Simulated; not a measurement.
**AlSiNH8 (SMILES [AlH3-][NH2+][SiH3]) at HSE06/def2-SVP**

What is the electronic atomisation energy of AlSiNH8 at HSE06/def2-SVP? 

Program for the calculation: unnamed code.

53 further runs of the same task are left out: 1 that didn't finish, 52 set aside as unsound or not needed.

## (1) Starting point

AlSiNH8 has 11 atoms, charge 0, and is taken as a singlet. As SMILES, `[AlH3-][NH2+][SiH3]`. The coordinates come from a PBE0-D4/def2-TZVP relaxation.

Bond lengths: Al1–N2 2.069 Å, N2–Si3 1.792 Å, Al1–H4 1.609 Å, Al1–H5 1.602 Å, Al1–H6 1.601 Å, N2–H7 1.016 Å, N2–H8 1.016 Å, Si3–H9 1.487 Å, Si3–H10 1.476 Å, Si3–H11 1.475 Å. Some angles: Al1–N2–Si3 109.4°, Al1–N2–H7 107.3°, Al1–N2–H8 107.7°, Si3–N2–H7 112.7°, Si3–N2–H8 112.4°, N2–Al1–H4 97.1°, N2–Al1–H5 100.0°, N2–Al1–H6 101.1°, N2–Si3–H9 108.4°, N2–Si3–H10 107.2°.

## (2) A single-point energy at HSE06/def2-SVP

The input, run.yaml:

```yaml
crystal:
  periodic: [false, false, false]
  atoms:
    - symbol: Al
      position_ang: [-0.900100, 1.211100, -0.740800]
    - symbol: "N"
      position_ang: [-0.028300, 0.143500, 0.802700]
    - symbol: Si
      position_ang: [0.876200, -1.248700, 0.128600]
    - symbol: H
      position_ang: [-0.721100, 0.091900, -1.882400]
    - symbol: H
      position_ang: [0.093800, 2.465300, -0.806700]
    - symbol: H
      position_ang: [-2.377200, 1.435300, -0.165100]
    - symbol: H
      position_ang: [0.566700, 0.786500, 1.316700]
    - symbol: H
      position_ang: [-0.768500, -0.144800, 1.435900]
    - symbol: H
      position_ang: [1.651500, -1.882900, 1.228300]
    - symbol: H
      position_ang: [1.794800, -0.716800, -0.896700]
    - symbol: H
      position_ang: [-0.122500, -2.197400, -0.400100]
basis:
  gaussian: {orbitals: def2-SVP}
output: {orbitals: {seedname: orbitals}}
hamiltonian: {xc: hse06}
accuracy: high
```

Command:

```bash
dft run run.yaml --threads 1 --pin off --max-ram 3480MiB --events-out events.jsonl --progress --plain --runs-dir runs
```

Standard output:

```text
Warning: RAYON_NUM_THREADS=1 ignored (pool sized by the plan → 1); use --threads N
Functional definition: HSE06
  name "HSE06"
  parameter a = 0.25
  parameter omega = 0.11/bohr
  exchange = pbe_x - a*pbe_x_sr(omega) + a*exact_x_sr(omega)
  correlation = pbe_c
2083 factors; integrals over basis functions are off by at most 3.8e-9 eV
111 factors; integrals over basis functions are off by at most 1.9e-9 eV
mean field evaluation 1: about -16076.8012 eV, gradient 4.3e1 eV
mean field evaluation 2: about -16073.3063 eV, gradient 5.8e1 eV
mean field evaluation 4: about -16080.5765 eV, gradient 4.8e-1 eV
mean field evaluation 8: about -16080.7304 eV, gradient 6.1e-2 eV
mean field evaluation 16: about -16080.7304 eV, gradient 1.1e-5 eV
mean field -16080.73038004 eV, -590.9559415558 hartree, gradient 3.2e-8 eV, S^2 0.000000; 0 other end points of the search recorded, 0 dependent functions left out
reference -16080.73038427 eV, -590.9559417113 hartree; 21, 21 occupied and 69, 69 virtual orbitals, 2083 factors
Total energy: -16080.73038427 eV, -590.9559417113 hartree
```

Wall time 9.6 s (1 thread of Intel Xeon Platinum 8488C (Sapphire Rapids), shared host); peak memory 0.34 GiB.

## (3) The Al atom

The input, job.yaml:

```yaml
crystal:
  periodic: [false, false, false]
  atoms:
    - symbol: Al
      position_ang: [0.000000, 0.000000, 0.000000]
basis:
  gaussian:
    orbitals: def2-SVP
magnetization:
  spin_polarized: true
  initial_magnetization: 1
hamiltonian:
  xc: {name: HSE06}
accuracy: high
```

Run the same way, it converges to -242.15849 Eh (log not shown).

## (4) The H atom at the same level

The input, job.yaml:

```yaml
crystal:
  periodic: [false, false, false]
  atoms:
    - symbol: H
      position_ang: [0.000000, 0.000000, 0.000000]
basis:
  gaussian: {orbitals: def2-SVP}
magnetization: {spin_polarized: true, initial_magnetization: 1}
hamiltonian: {xc: {name: HSE06}}
accuracy: high
```

Run the same way, it converges to -0.50000 Eh (log not shown).

## (5) The N atom

The input, input.yaml:

```yaml
crystal:
  periodic: [false, false, false]
  atoms:
    - {symbol: "N", position_ang: [0.000000, 0.000000, 0.000000]}
basis:
  gaussian: {orbitals: def2-SVP}
hamiltonian: {xc: {name: HSE06}}
magnetization: {spin_polarized: true, initial_magnetization: 3}
accuracy: high
```

Command:

```bash
dft run input.yaml --threads 1 --pin off --max-ram 3480MiB --events-out events.jsonl --progress --plain --runs-dir runs
```

Standard output:

```text
Warning: RAYON_NUM_THREADS=1 ignored (pool sized by the plan → 1); use --threads N
[... 6 set-up lines as earlier in the session ...]
95 factors; integrals over basis functions are off by at most 1.2e-9 eV
35 factors; integrals over basis functions are off by at most 2.5e-10 eV
mean field evaluation 1: about -1482.2816 eV, gradient 4.2e0 eV
mean field evaluation 2: about -1482.3477 eV, gradient 2.2e0 eV
mean field evaluation 4: about -1482.3739 eV, gradient 7.8e-2 eV
mean field evaluation 8: about -1482.3735 eV, gradient 2.0e-4 eV
mean field -1482.37347388 eV, -54.4762203763 hartree, gradient 1.1e-8 eV, S^2 3.752520; 0 other end points of the search recorded, 0 dependent functions left out
reference -1482.37347497 eV, -54.4762204162 hartree; 5, 2 occupied and 9, 12 virtual orbitals, 95 factors
Total energy: -1482.37347497 eV, -54.4762204162 hartree
```

Run time: 0.32 s. Hardware: 1 thread of Intel Xeon Platinum 8488C (Sapphire Rapids), shared host.

## (6) The Si atom

The input, molecule.yaml:

```yaml
crystal:
  periodic: [false, false, false]
  atoms:
    - {symbol: Si, position_ang: [0.000000, 0.000000, 0.000000]}
basis:
  gaussian: {orbitals: def2-SVP}
magnetization: {spin_polarized: true, initial_magnetization: 2}
hamiltonian: {xc: hse06}
accuracy: high
```

Run the same way, it converges to -289.14547 Eh (log not shown).

## (7) What came out

Level: HSE06/def2-SVP.

| quantity | value |
| --- | --- |
| molecule: total energy | -590.95594 Eh |
| molecule: HOMO energy | -7.04 eV |
| molecule: LUMO energy | -0.74 eV |
| molecule: HOMO–LUMO gap | 6.30 eV |
| Al atom: total energy | -242.15849 Eh |
| Al atom: ⟨S²⟩ | 0.753 |
| H atom: total energy | -0.50000 Eh |
| H atom: ⟨S²⟩ | 0.750 |
| N atom: total energy | -54.47622 Eh |
| N atom: ⟨S²⟩ | 3.753 |
| Si atom: total energy | -289.14547 Eh |
| Si atom: ⟨S²⟩ | 2.004 |
| electronic atomisation energy | 31.993 eV |

**Reading.** Taking the molecule apart into free atoms costs 31.99 eV (3087 kJ/mol), before zero-point energy and without spin-orbit coupling.
